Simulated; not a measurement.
# MoSe: energy against volume, part 2 of 4

The task, for MoSe: follow energy and moments against volume.

DFT PBE+U, scalar-relativistic, plane waves, PAW. Earlier steps stand in the parts before.

### 3 V/V0 = 0.92, start: ferromagnetic

Input file input.yaml:

```yaml
crystal:
  lattice:
    - [3.9107933204, 0.0, 0.0]
    - [-1.9553966602, 3.3868463644, 0.0]
    - [0.0, 0.0, 6.6289397715]
  atoms:
    - { symbol: Mo, position: [0.0, 0.0, 0.0], spin: 2.0 }
    - { symbol: Mo, position: [0.0, 0.0, 0.5], spin: 2.0 }
    - { symbol: Se, position: [0.3333333333, 0.6666666667, 0.25] }
    - { symbol: Se, position: [0.6666666667, 0.3333333333, 0.75] }
basis:
  ecutwfc: 420
kpoints:
  mp_grid: { grid: [12, 12, 6] }
hamiltonian:
  xc: pbe
  hubbard: { sites: [{ species: Mo, l: d, u_eff: 4.38 }] }
scf:
  occupations: { method: gaussian, width: 0.1 }
output:
  forces: true
  stress: true
  eigenvalues: true
  populations: true
magnetization:
  spin_polarized: true
```

Started as:

```sh
dft run input.yaml --threads 1 --pin off --max-ram 2560MiB --backend cpu --events-out ev --progress --plain --runs-dir out
```

Output:

```text
Warning: RAYON_NUM_THREADS=1 ignored (pool sized by the plan → 1); use --threads N
Mo: projections on atomic orbitals take those of the free atom [Ar 3d10] 4s2 4p6 4d5 5s1, of charge +0.00 (hamiltonian.pseudopotentials.projection_atoms); the dataset's partial waves leave at most 6.0e-6 of an orbital's norm unspanned inside its sphere
Se: projections on atomic orbitals take those of the free atom [Ar] 3d10 4s2 4p4, of charge +0.00 (hamiltonian.pseudopotentials.projection_atoms); the dataset's partial waves leave at most 2.3e-6 of an orbital's norm unspanned inside its sphere
Engine: dft, x86_64-unknown-linux-gnu
Pseudopotentials: kind: paw
Pseudopotential: Mo, paw, valence charge 14, recommended cutoff 420 eV (normal), Mo.paw
Pseudopotential: Se, paw, valence charge 16, recommended cutoff 420 eV (normal), Se.paw
Functional definition: PBE
  parameter kappa = 0.804
  parameter beta = 0.06672455060314922
  exchange = pbe_x(kappa = kappa, mu = beta*pi^2/3)
  correlation = pbe_c(beta = beta)
Crystal: 4 atoms, lattice volume = 87.802 Å³
Basis set: ecut = 420 eV, 1715 PW (Γ), exchange–correlation on 54×54×90 points (8 copies of the dense FFT grid, shifted against one another)
Bands: 39, of which v1, the nominal top of the filled ones, is band 30 counted from 1 (29 counted from 0)
Symmetry: 24 space group operations
Space group: P63/mmc (ITA 194), of the structure as read, at distance tolerance 4.4e-5 Å
Magnetic group: BNS 194.263 (UNI 1493), of the structure as read, at distance tolerance 4.4e-5 Å
k-points: 76 of 864
Non-local potential: Mo, projectors of the file, l = 0: 3, l = 1: 2, l = 2: 2, l = 3: 1
Non-local potential: Se, projectors of the file, l = 0: 2, l = 1: 2, l = 2: 3, l = 3: 1
PAW form: soft (Blöchl's): semilocal exchange-correlation on the pseudo side does not see the compensation charge
PAW one-centre angular grid: Mo, 590 points (default); XC on 64 Gauss nodes
PAW one-centre angular grid: Se, 590 points (default); XC on 64 Gauss nodes
Initial density: superposition of atomic densities (chi_scale 0.1, normalization cell)
Starting moments: Σ|m| = 4 μB on 2 of 4 sites
Initial wavefunctions: pseudopotential atomic-orbital guess
Functional: x = pbe(κ = 0.804, μ = 0.2195149727645171), c = pbe(β = 0.06672455060314922)
SCF iter   1: F=—  HF=-20840.430139 eV  |F-HF|=—  |Δ(HF+E_count)|=         —  Δρ=4.12e-2 (↑3.21e-2 ↓4.12e-2)  dr2=2.80e0  dr2_m=7.06e-1  M=6.246 μB ∫|m|=6.340 μB  β_m=1.00  ethr=3.10e-3  ⟨swp⟩=5.7  Hψ=20495  notcnv=0
preconditioner: auto → Kerker (q_TF=auto, 2.561 Å⁻¹)  [metal: Δε(μ)=0.019 eV  Ē_g=8.140 eV  σ=0.100 eV  W_gap=0.11  n_scr=22 (ndim 8)  ℏωp=19.4 eV  f_vac=0.000  D(μ)=2.77/eV (n_scr^D=22)]
spin=Collinear: Kerker preconditioning applied to the charge; magnetization (m = ρ↑ − ρ↓) channel mixes plain (no charge-response kernel on spin).
SCF iter   2: F=—  HF=-20841.906529 eV  |F-HF|=—  |Δ(HF+E_count)|=    1.48e0  Δρ=2.34e-2 (↑1.18e-2 ↓2.34e-2)  dr2=1.03e0  dr2_m=1.24e-1  M=7.140 μB ∫|m|=7.434 μB  β_m=1.00  ethr=3.10e-3  ⟨swp⟩=2.0  Hψ=9466  notcnv=0  defer=294
SCF iter   3: F=—  HF=-20842.322077 eV  |F-HF|=—  |Δ(HF+E_count)|=   4.16e-1  Δρ=9.52e-3 (↑8.61e-3 ↓9.52e-3)  dr2=7.85e-2  dr2_m=4.61e-2  M=7.523 μB ∫|m|=7.985 μB  β_m=1.00  ethr=1.72e-3  ⟨swp⟩=2.4  Hψ=9341  notcnv=0  defer=289
SCF iter   4: F=—  HF=-20842.690267 eV  |F-HF|=—  |Δ(HF+E_count)|=   3.68e-1  Δρ=6.78e-3 (↑6.78e-3 ↓4.55e-3)  dr2=3.62e-2  dr2_m=1.61e-2  M=7.823 μB ∫|m|=8.339 μB  β_m=1.00  ethr=1.31e-4  ⟨swp⟩=2.4  Hψ=9653  notcnv=0  defer=280
SCF iter   5: F=—  HF=-20842.937483 eV  |F-HF|=—  |Δ(HF+E_count)|=   2.47e-1  Δρ=3.06e-3 (↑3.06e-3 ↓2.73e-3)  dr2=1.09e-2  dr2_m=3.37e-3  M=7.979 μB ∫|m|=8.524 μB  β_m=1.00  ethr=6.04e-5  ⟨swp⟩=2.1  Hψ=9501  notcnv=0  defer=279
SCF iter   6: F=—  HF=-20843.091577 eV  |F-HF|=—  |Δ(HF+E_count)|=   1.54e-1  Δρ=1.57e-3 (↑1.57e-3 ↓1.25e-3)  dr2=3.86e-3  dr2_m=6.32e-4  M=8.000 μB ∫|m|=8.602 μB  β_m=0.30  ethr=1.82e-5  ⟨swp⟩=2.0  Hψ=9991  notcnv=0  defer=279
Mixer restart at iter 6: flushing history
spin-set hold released at iteration 6 (site moments contracting): the magnetisation degrees of freedom join the quasi-Newton model from the next iteration; the mixer history was flushed
SCF iter   7: F=—  HF=-20843.173354 eV  |F-HF|=—  |Δ(HF+E_count)|=   8.18e-2  Δρ=1.52e-3 (↑1.52e-3 ↓1.19e-3)  dr2=3.18e-3  dr2_m=7.58e-4  M=8.000 μB ∫|m|=8.634 μB  β_m=0.65  ethr=6.43e-6  ⟨swp⟩=1.5  Hψ=6046  notcnv=0  defer=281
SCF iter   8: F=—  HF=-20843.262294 eV  |F-HF|=—  |Δ(HF+E_count)|=   8.89e-2  Δρ=7.37e-4 (↑7.37e-4 ↓5.65e-4)  dr2=6.24e-4  dr2_m=2.39e-4  M=8.000 μB ∫|m|=8.732 μB  β_m=0.82  ethr=5.29e-6  ⟨swp⟩=2.1  Hψ=10926  notcnv=0  defer=280
SCF iter   9: F=—  HF=-20843.262802 eV  |F-HF|=—  |Δ(HF+E_count)|=   5.08e-4  Δρ=2.32e-4 (↑1.70e-4 ↓2.32e-4)  dr2=1.19e-4  dr2_m=1.36e-5  M=8.000 μB ∫|m|=8.746 μB  β_m=0.80  ethr=1.04e-6  ⟨swp⟩=2.1  Hψ=10486  notcnv=0  defer=263
SCF iter  10: F=—  HF=-20843.262820 eV  |F-HF|=—  |Δ(HF+E_count)|=   1.77e-5  Δρ=7.28e-5 (↑6.33e-5 ↓7.28e-5)  dr2=1.77e-5  dr2_m=8.57e-7  M=8.000 μB ∫|m|=8.751 μB  β_m=0.89  ethr=1.99e-7  ⟨swp⟩=2.0  Hψ=9916  notcnv=0  defer=263
SCF iter  11: F=—  HF=-20843.262831 eV  |F-HF|=—  |Δ(HF+E_count)|=   1.08e-5  Δρ=2.64e-5 (↑2.64e-5 ↓2.51e-5)  dr2=3.47e-6  dr2_m=4.28e-8  M=8.000 μB ∫|m|=8.753 μB  β_m=0.95  ethr=2.94e-8  ⟨swp⟩=2.0  Hψ=10047  notcnv=0  defer=268
SCF iter  12: F=—  HF=-20843.262833 eV  |F-HF|=—  |Δ(HF+E_count)|=   2.42e-6  Δρ=9.46e-6 (↑8.00e-6 ↓9.46e-6)  dr2=3.51e-7  dr2_m=1.55e-8  M=8.000 μB ∫|m|=8.753 μB  β_m=0.97  ethr=5.78e-9  ⟨swp⟩=2.5  Hψ=8278  notcnv=0  defer=268
SCF iter  13: F=-20843.262834 eV  HF=-20843.262834 eV  |F-HF|=1.48e-8  |Δ(HF+E_count)|=   3.23e-7  Δρ=2.52e-6 (↑2.30e-6 ↓2.52e-6)  dr2=2.51e-8  dr2_m=6.19e-10  M=8.000 μB ∫|m|=8.753 μB  ethr=1.67e-10  ⟨swp⟩=8.6  Hψ=23119  notcnv=0
SCF 1 converged in 13 iterations: F = -20843.262834 eV  dr2 = 2.51e-8
SCF converged after 13 iterations
Magnetization: 8.0000 μB (34.0000 up, 26.0000 down)
Absolute magnetization: 8.7254 μB (∫|ρ↑−ρ↓|, with the PAW one-centre terms)
Spin contamination: 0.2792 ħ² per cell (⟨S²⟩ above its minimum at these occupations)
Per-site moments (μB) at R_I (Å): [(3.281126890157127, 1.155333570106446), (3.281126890157124, 1.155333570106446), (-0.1608945216879198, 1.155333570106446), (-0.16089452168791984, 1.155333570106446)]
Free energy (F): -20843.262834 eV
Harris-Foulkes:  -20843.262834 eV  (|F-HF|=1.48e-8)
Internal energy: -20843.258825 eV  (E = F + TS)
E sigma→0 (E₀):  -20843.260829 eV
Entropy (-TS):   -0.004008 eV (-1.002 meV/atom)
Fermi energy:    12.880265 eV
--- Per-component energies (eV) ---
  E_band       = -992.929722
  E_kinetic    = 1124.819498
  E_local      = -6726.081756  (includes V_loc(G=0)·N_el)
  E_nonlocal   = -893.656618
  E_hartree    = 3013.218051
  E_xc         = -574.561206
  E_vxc        = -653.066164  (∫ρ·V_xc dr)
  E_hubbard    = 3.338784  (on-site DFT+U / exact-exchange correction)
  E_vhub       = -14.975175  (the Hubbard potential's part of the band-sum identity)
  E_paw        = -10230.342003  (= ΣΔE_a)
  E_vpaw       = 143.594503  (= ΣTr[D̂ρ^β])
  E_aug_tail   = -0.001090  (compensation charges beyond the density's cutoff)
  E_ewald      = -6559.992483
  E_smearing   = -0.004008  (= −TS)
  E_closure    = 0.000000  (closes the sum)
  Σ components = -20843.262834   (vs F -20843.262834, Δ=0.00e0)
--- Forces (eV/Å), atoms counted from 1 ---
  atom   1  Mo    -0.00000000     0.00000000    -0.00000000
  atom   2  Mo    -0.00000000     0.00000000     0.00000000
  atom   3  Se    -0.00000000    -0.00000000     0.00000000
  atom   4  Se     0.00000000     0.00000000     0.00000000
  max |Σ_I F_I| component: 4.63e-18 eV/Å
--- Stress (GPa, compression-positive) ---
        6.431957       0.000000       0.000000
        0.000000       6.431957       0.000000
        0.000000       0.000000       7.458120
  P = ⅓ Tr σ = 6.7740 GPa (67.740 kbar)
--- Band table (eV; the first three rows and the last of 152) ---
  k-point 0 ↑: bands = ["-49.1199", "-49.1181", "-35.5131", "-35.5131", "-35.5125", "-35.5125", "-35.5092", "-35.5092", "-35.5089", "-35.5089", "-35.5083", "-35.5078", "-23.4787", "-23.3548", "-23.3548", "-23.3392", "-23.3392", "-23.3182", "-1.7793", "-0.7530", "5.4555", "7.1212", "7.2240", "7.2240", "8.5379", "8.5379", "8.8194", "8.8194", "10.4811", "10.4811", "10.6540", "10.8940", "10.8940", "11.6561", "13.5174", "14.8573", "14.8573", "15.1375", "18.7663"]
  k-point 1 ↑: bands = ["-49.1189", "-49.1170", "-35.5130", "-35.5130", "-35.5126", "-35.5126", "-35.5091", "-35.5091", "-35.5089", "-35.5089", "-35.5083", "-35.5079", "-23.4691", "-23.3538", "-23.3538", "-23.3402", "-23.3402", "-23.3299", "-1.7216", "-0.8375", "5.6290", "7.1519", "7.3024", "7.3024", "8.6026", "8.6026", "8.6701", "8.6701", "9.9931", "9.9931", "10.2608", "11.2502", "11.5255", "11.5255", "14.0820", "14.6506", "14.6506", "15.4768", "18.9728"]
  k-point 2 ↑: bands = ["-49.1167", "-49.1153", "-35.5129", "-35.5129", "-35.5127", "-35.5127", "-35.5091", "-35.5091", "-35.5090", "-35.5090", "-35.5082", "-35.5080", "-23.4417", "-23.3612", "-23.3510", "-23.3510", "-23.3432", "-23.3432", "-1.5582", "-1.0530", "6.1011", "7.0997", "7.5304", "7.5304", "8.3029", "8.3029", "8.7920", "8.7920", "9.4915", "9.4915", "9.7629", "10.4779", "12.4043", "12.4043", "14.0871", "14.0871", "15.1755", "16.0255", "19.4426"]
  k-point 75 ↓: bands = ["-46.8062", "-46.8062", "-35.5357", "-35.5357", "-35.5357", "-35.5357", "-35.5343", "-35.5343", "-35.5336", "-35.5336", "-35.5336", "-35.5336", "-20.8259", "-20.8259", "-20.7936", "-20.7936", "-20.7930", "-20.7930", "-0.6933", "-0.6933", "7.9979", "7.9979", "8.1735", "8.1735", "9.1708", "9.1708", "15.1579", "15.1579", "16.0595", "16.0595", "16.1779", "16.1779", "16.6677", "16.6677", "18.0422", "18.0422", "18.5748", "18.5748", "18.6584"]
Occupation matrices written to <dir>
--- Löwdin populations: 4 sites ---
  site symbol       q [e]    m [muB]
     0     Mo     13.4553     4.1951
     1     Mo     13.4553     4.1951
     2     Se     16.4527    -0.2506
     3     Se     16.4527    -0.2506
  spilling = 0.003065 (of n_electrons = 60.000000)
```

Wall time 28 s (1 thread of Intel Xeon Platinum 8488C (Sapphire Rapids), shared host); peak memory 0.83 GiB.

Result: -5210.8152 eV/atom at zero smearing, pressure 6.77 GPa and no gap on the mesh. Site moments in spheres: Mo +3.28 (×2), Se -0.16 (×2) μB; cell moment 8.00 μB. The log warns that the count of filled bands differs between k-points.

### 4 V/V0 = 0.96, start: ferromagnetic

Edit input.yaml of step 3 so:

```diff
@@ -2,5 +2,5 @@
   lattice:
-    - [3.9107933204, 0.0, 0.0]
-    - [-1.9553966602, 3.3868463644, 0.0]
-    - [0.0, 0.0, 6.6289397715]
+    - [3.9666693456, 0.0, 0.0]
+    - [-1.9833346728, 3.4352364217, 0.0]
+    - [0.0, 0.0, 6.7236517072]
   atoms:
```

Started as:

```sh
dft run input.yaml --threads 1 --pin off --max-ram 2560MiB --backend cpu --events-out ev --progress --plain --runs-dir out
```

Output:

```text
Warning: RAYON_NUM_THREADS=1 ignored (pool sized by the plan → 1); use --threads N
Mo: projections on atomic orbitals take those of the free atom [Ar 3d10] 4s2 4p6 4d5 5s1, of charge +0.00 (hamiltonian.pseudopotentials.projection_atoms); the dataset's partial waves leave at most 6.0e-6 of an orbital's norm unspanned inside its sphere
Se: projections on atomic orbitals take those of the free atom [Ar] 3d10 4s2 4p4, of charge +0.00 (hamiltonian.pseudopotentials.projection_atoms); the dataset's partial waves leave at most 2.3e-6 of an orbital's norm unspanned inside its sphere
[... 9 set-up lines as earlier in the session ...]
Crystal: 4 atoms, lattice volume = 91.619 Å³
Basis set: ecut = 420 eV, 1787 PW (Γ), exchange–correlation on 54×54×90 points (8 copies of the dense FFT grid, shifted against one another)
Bands: 39, of which v1, the nominal top of the filled ones, is band 30 counted from 1 (29 counted from 0)
[... 1 set-up line as earlier in the session ...]
Space group: P63/mmc (ITA 194), of the structure as read, at distance tolerance 4.5e-5 Å
Magnetic group: BNS 194.263 (UNI 1493), of the structure as read, at distance tolerance 4.5e-5 Å
k-points: 76 of 864
[... 6 set-up lines as earlier in the session ...]
Starting moments: Σ|m| = 4 μB on 2 of 4 sites
[... 2 set-up lines as earlier in the session ...]
SCF iter   1: F=—  HF=-20840.290143 eV  |F-HF|=—  |Δ(HF+E_count)|=         —  Δρ=4.22e-2 (↑3.12e-2 ↓4.22e-2)  dr2=2.95e0  dr2_m=7.65e-1  M=6.487 μB ∫|m|=6.582 μB  β_m=1.00  ethr=3.10e-3  ⟨swp⟩=5.7  Hψ=20403  notcnv=0
preconditioner: auto → Kerker (q_TF=auto, 2.542 Å⁻¹)  [metal: Δε(μ)=0.010 eV  Ē_g=7.933 eV  σ=0.100 eV  W_gap=0.06  n_scr=22 (ndim 8)  ℏωp=19.0 eV  f_vac=0.000  D(μ)=3.58/eV (n_scr^D=34)]
spin=Collinear: Kerker preconditioning applied to the charge; magnetization (m = ρ↑ − ρ↓) channel mixes plain (no charge-response kernel on spin).
SCF iter   2: F=—  HF=-20841.949524 eV  |F-HF|=—  |Δ(HF+E_count)|=    1.66e0  Δρ=2.36e-2 (↑1.12e-2 ↓2.36e-2)  dr2=1.07e0  dr2_m=1.39e-1  M=7.429 μB ∫|m|=7.752 μB  β_m=1.00  ethr=3.10e-3  ⟨swp⟩=2.0  Hψ=9567  notcnv=0  defer=286
SCF iter   3: F=—  HF=-20842.450166 eV  |F-HF|=—  |Δ(HF+E_count)|=   5.01e-1  Δρ=1.04e-2 (↑9.02e-3 ↓1.04e-2)  dr2=9.56e-2  dr2_m=5.74e-2  M=7.904 μB ∫|m|=8.388 μB  β_m=1.00  ethr=1.79e-3  ⟨swp⟩=2.4  Hψ=9352  notcnv=0  defer=277
SCF iter   4: F=—  HF=-20842.878417 eV  |F-HF|=—  |Δ(HF+E_count)|=   4.28e-1  Δρ=5.65e-3 (↑5.65e-3 ↓3.18e-3)  dr2=3.53e-2  dr2_m=7.63e-3  M=8.000 μB ∫|m|=8.626 μB  β_m=1.00  ethr=1.59e-4  ⟨swp⟩=2.2  Hψ=8753  notcnv=0  defer=261
SCF iter   5: F=—  HF=-20843.113260 eV  |F-HF|=—  |Δ(HF+E_count)|=   2.35e-1  Δρ=1.69e-3 (↑1.69e-3 ↓1.10e-3)  dr2=4.10e-3  dr2_m=6.51e-4  M=8.000 μB ∫|m|=8.705 μB  β_m=0.30  ethr=5.88e-5  ⟨swp⟩=2.1  Hψ=9483  notcnv=0  defer=265
Mixer restart at iter 5: flushing history
spin-set hold released at iteration 5 (site moments contracting): the magnetisation degrees of freedom join the quasi-Newton model from the next iteration; the mixer history was flushed
SCF iter   6: F=—  HF=-20843.240191 eV  |F-HF|=—  |Δ(HF+E_count)|=   1.27e-1  Δρ=1.68e-3 (↑1.68e-3 ↓1.04e-3)  dr2=3.54e-3  dr2_m=8.54e-4  M=8.000 μB ∫|m|=8.745 μB  β_m=0.65  ethr=6.83e-6  ⟨swp⟩=2.3  Hψ=9615  notcnv=0  defer=265
SCF iter   7: F=—  HF=-20843.376611 eV  |F-HF|=—  |Δ(HF+E_count)|=   1.36e-1  Δρ=7.68e-4 (↑7.68e-4 ↓6.83e-4)  dr2=8.04e-4  dr2_m=3.18e-4  M=8.000 μB ∫|m|=8.863 μB  β_m=0.75  ethr=5.90e-6  ⟨swp⟩=2.2  Hψ=11057  notcnv=0  defer=265
SCF iter   8: F=—  HF=-20843.377194 eV  |F-HF|=—  |Δ(HF+E_count)|=   5.83e-4  Δρ=3.08e-4 (↑3.08e-4 ↓2.69e-4)  dr2=1.92e-4  dr2_m=4.14e-5  M=8.000 μB ∫|m|=8.880 μB  β_m=0.80  ethr=1.34e-6  ⟨swp⟩=2.0  Hψ=10416  notcnv=0  defer=260
SCF iter   9: F=—  HF=-20843.377312 eV  |F-HF|=—  |Δ(HF+E_count)|=   1.18e-4  Δρ=8.39e-5 (↑7.80e-5 ↓8.39e-5)  dr2=3.11e-5  dr2_m=1.16e-6  M=8.000 μB ∫|m|=8.889 μB  β_m=0.90  ethr=3.19e-7  ⟨swp⟩=2.0  Hψ=9943  notcnv=0  defer=260
SCF iter  10: F=—  HF=-20843.377327 eV  |F-HF|=—  |Δ(HF+E_count)|=   1.53e-5  Δρ=3.13e-5 (↑3.13e-5 ↓3.06e-5)  dr2=5.35e-6  dr2_m=7.39e-8  M=8.000 μB ∫|m|=8.890 μB  β_m=0.95  ethr=5.19e-8  ⟨swp⟩=2.5  Hψ=8467  notcnv=0  defer=257
SCF iter  11: F=—  HF=-20843.377332 eV  |F-HF|=—  |Δ(HF+E_count)|=   4.88e-6  Δρ=1.14e-5 (↑9.62e-6 ↓1.14e-5)  dr2=4.87e-7  dr2_m=3.02e-8  M=8.000 μB ∫|m|=8.890 μB  β_m=0.98  ethr=8.91e-9  ⟨swp⟩=2.0  Hψ=7461  notcnv=0  defer=257
SCF iter  12: F=-20843.377332 eV  HF=-20843.377332 eV  |F-HF|=1.87e-8  |Δ(HF+E_count)|=   5.18e-7  Δρ=2.72e-6 (↑2.45e-6 ↓2.72e-6)  dr2=2.55e-8  dr2_m=6.66e-10  M=8.000 μB ∫|m|=8.890 μB  ethr=1.67e-10  ⟨swp⟩=6.3  Hψ=22567  notcnv=0
SCF 1 converged in 12 iterations: F = -20843.377332 eV  dr2 = 2.55e-8
SCF converged after 12 iterations
Magnetization: 8.0000 μB (34.0000 up, 26.0000 down)
Absolute magnetization: 8.8611 μB (∫|ρ↑−ρ↓|, with the PAW one-centre terms)
Spin contamination: 0.3146 ħ² per cell (⟨S²⟩ above its minimum at these occupations)
Per-site moments (μB) at R_I (Å): [(3.3449633220636357, 1.1718405655883022), (3.344963322063633, 1.1718405655883022), (-0.19432207109009858, 1.1718405655883022), (-0.1943220710900983, 1.1718405655883022)]
Free energy (F): -20843.377332 eV
Harris-Foulkes:  -20843.377332 eV  (|F-HF|=1.87e-8)
Internal energy: -20843.372988 eV  (E = F + TS)
E sigma→0 (E₀):  -20843.375160 eV
Entropy (-TS):   -0.004345 eV (-1.086 meV/atom)
Fermi energy:    12.046112 eV
--- Per-component energies (eV) ---
  E_band       = -1032.176848
  E_kinetic    = 1121.597859
  E_local      = -6869.609449  (includes V_loc(G=0)·N_el)
  E_nonlocal   = -893.586455
  E_hartree    = 3066.206163
  E_xc         = -573.171749
  E_vxc        = -651.187398  (∫ρ·V_xc dr)
  E_hubbard    = 3.204820  (on-site DFT+U / exact-exchange correction)
  E_vhub       = -15.150218  (the Hubbard potential's part of the band-sum identity)
  E_paw        = -10230.427184  (= ΣΔE_a)
  E_vpaw       = 143.343841  (= ΣTr[D̂ρ^β])
  E_aug_tail   = -0.001079  (compensation charges beyond the density's cutoff)
  E_ewald      = -6467.585914
  E_smearing   = -0.004345  (= −TS)
  E_closure    = -0.000000  (closes the sum)
  Σ components = -20843.377332   (vs F -20843.377332, Δ=0.00e0)
--- Forces (eV/Å), atoms counted from 1 ---
  atom   1  Mo    -0.00000000    -0.00000000     0.00000000
  atom   2  Mo    -0.00000000     0.00000000     0.00000000
  atom   3  Se    -0.00000000    -0.00000000     0.00000000
  atom   4  Se     0.00000000     0.00000000     0.00000000
  max |Σ_I F_I| component: 3.16e-30 eV/Å
--- Stress (GPa, compression-positive) ---
        2.834085       0.000000       0.000000
       -0.000000       2.834085       0.000000
        0.000000       0.000000       3.288726
  P = ⅓ Tr σ = 2.9856 GPa (29.856 kbar)
--- Band table (eV; the first three rows and the last of 152) ---
  k-point 0 ↑: bands = ["-49.8448", "-49.8441", "-36.1739", "-36.1739", "-36.1734", "-36.1734", "-36.1705", "-36.1705", "-36.1702", "-36.1702", "-36.1698", "-36.1693", "-24.1795", "-24.0740", "-24.0740", "-24.0610", "-24.0610", "-24.0439", "-2.2456", "-1.3194", "5.0112", "6.5698", "6.6962", "6.6962", "7.9104", "7.9104", "8.1722", "8.1722", "9.7453", "9.7453", "10.0005", "10.2303", "10.2303", "10.8183", "12.5627", "13.9359", "13.9359", "14.4041", "18.0079"]
  k-point 1 ↑: bands = ["-49.8440", "-49.8430", "-36.1738", "-36.1738", "-36.1734", "-36.1734", "-36.1704", "-36.1704", "-36.1702", "-36.1702", "-36.1697", "-36.1694", "-24.1714", "-24.0732", "-24.0732", "-24.0619", "-24.0619", "-24.0538", "-2.1930", "-1.3944", "5.1729", "6.6009", "6.7704", "6.7704", "7.9710", "7.9710", "8.0399", "8.0399", "9.2971", "9.2971", "9.5954", "10.4483", "10.8079", "10.8079", "13.1308", "13.7448", "13.7448", "14.7107", "18.1980"]
  k-point 2 ↑: bands = ["-49.8422", "-49.8414", "-36.1738", "-36.1738", "-36.1735", "-36.1735", "-36.1704", "-36.1704", "-36.1703", "-36.1703", "-36.1697", "-36.1695", "-24.1484", "-24.0803", "-24.0709", "-24.0709", "-24.0644", "-24.0644", "-2.0439", "-1.5869", "5.6159", "6.5568", "6.9860", "6.9860", "7.7073", "7.7073", "8.1485", "8.1485", "8.8124", "8.8124", "9.0869", "9.7324", "11.6396", "11.6396", "13.2212", "13.2212", "14.2092", "15.1875", "18.5453"]
  k-point 75 ↓: bands = ["-47.5150", "-47.5150", "-36.2014", "-36.2014", "-36.2014", "-36.2014", "-36.2003", "-36.2003", "-36.1998", "-36.1998", "-36.1998", "-36.1998", "-21.5202", "-21.5202", "-21.4891", "-21.4891", "-21.4886", "-21.4886", "-1.3034", "-1.3034", "7.4704", "7.4704", "7.6045", "7.6045", "8.6118", "8.6118", "14.5567", "14.5567", "15.4078", "15.4078", "15.4866", "15.4866", "15.9632", "15.9632", "17.2225", "17.2225", "17.7217", "17.7217", "17.7345"]
Occupation matrices written to <dir>
--- Löwdin populations: 4 sites ---
  site symbol       q [e]    m [muB]
     0     Mo     13.4396     4.2391
     1     Mo     13.4396     4.2391
     2     Se     16.4706    -0.2916
     3     Se     16.4706    -0.2916
  spilling = 0.002994 (of n_electrons = 60.000000)
```

Run time: 28 s. Hardware: 1 thread of Intel Xeon Platinum 8488C (Sapphire Rapids), shared host; peak memory 0.83 GiB.

This run gives -5210.8438 eV/atom at zero smearing, pressure 2.99 GPa and no gap on the mesh. Site moments in spheres: Mo +3.34 (×2), Se -0.19 (×2) μB; cell moment 8.00 μB. The log warns that the count of filled bands differs between k-points.

(Continued in part 3 of 4.)
